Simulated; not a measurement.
## MgPt under changes of volume

One of the cells (14.224 Å³/atom); the others are scaled copies at fixed shape and fractional positions:

```
Mg Pt
1.0
     3.20530    0.00000    0.00000
    -1.60265    2.77587    0.00000
     0.00000    0.00000    3.19730
Mg Pt
1 1
Cartesian
  1.6027 0.9253 0.0000
  0.0000 0.0000 1.5986
```

The cell was built by a generator and needn't be a form met in nature.

| Property | Result |
| --- | --- |
| Program | unnamed code |
| Functional | PBE |
| Potentials or basis | all-electron LAPW, scalar-relativistic |
| Cutoff | 315 eV (chosen from the basis error) |
| Basis error allowed | 0.0005 eV/atom |
| k mesh | 10 × 10 × 8 |
| Occupations | fermi-dirac, width 0.05 eV |
| Spin | no spin polarisation |

| volume (Å³/atom) | energy over the lowest point (meV/atom) | pressure (GPa) |
| --- | --- | --- |
| 13.371 | 411.71 | 54.9 |
| 13.655 | 319.81 | 48.7 |
| 13.940 | 238.43 | 43.1 |
| 14.224 | ? | ? |
| 14.508 | 103.42 | 33.3 |
| 14.793 | 48.13 | 29.1 |
| 15.077 | 0.00 | 25.2 |

Question: What does the run at 14.224 Å³/atom give?

Answer: Energy over the lowest point 166.59 meV/atom; pressure 37.9 GPa.

Worked out: A Birch-Murnaghan fit of order 3 (a polynomial in V^(-2/3)) to the other rows has no minimum within the range. It gives 166.59 meV/atom at 14.224 Å³/atom, against the run's 166.59, and -dE/dV = 38.0 GPa, against 37.9.

Energies are extrapolated to zero smearing.

Time and hardware: 7 timed runs behind this (PBE single point; inputs of 2 atoms) took 37 to 45 s of wall time each (median 42 s), on one thread of Arm Neoverse V2. Launch command: `dft run input.yaml --threads 1 --pin off --max-ram 3072MiB --backend cpu --events-out ev --progress --plain --runs-dir out`. The hosts were shared with other jobs. The program was a development build.
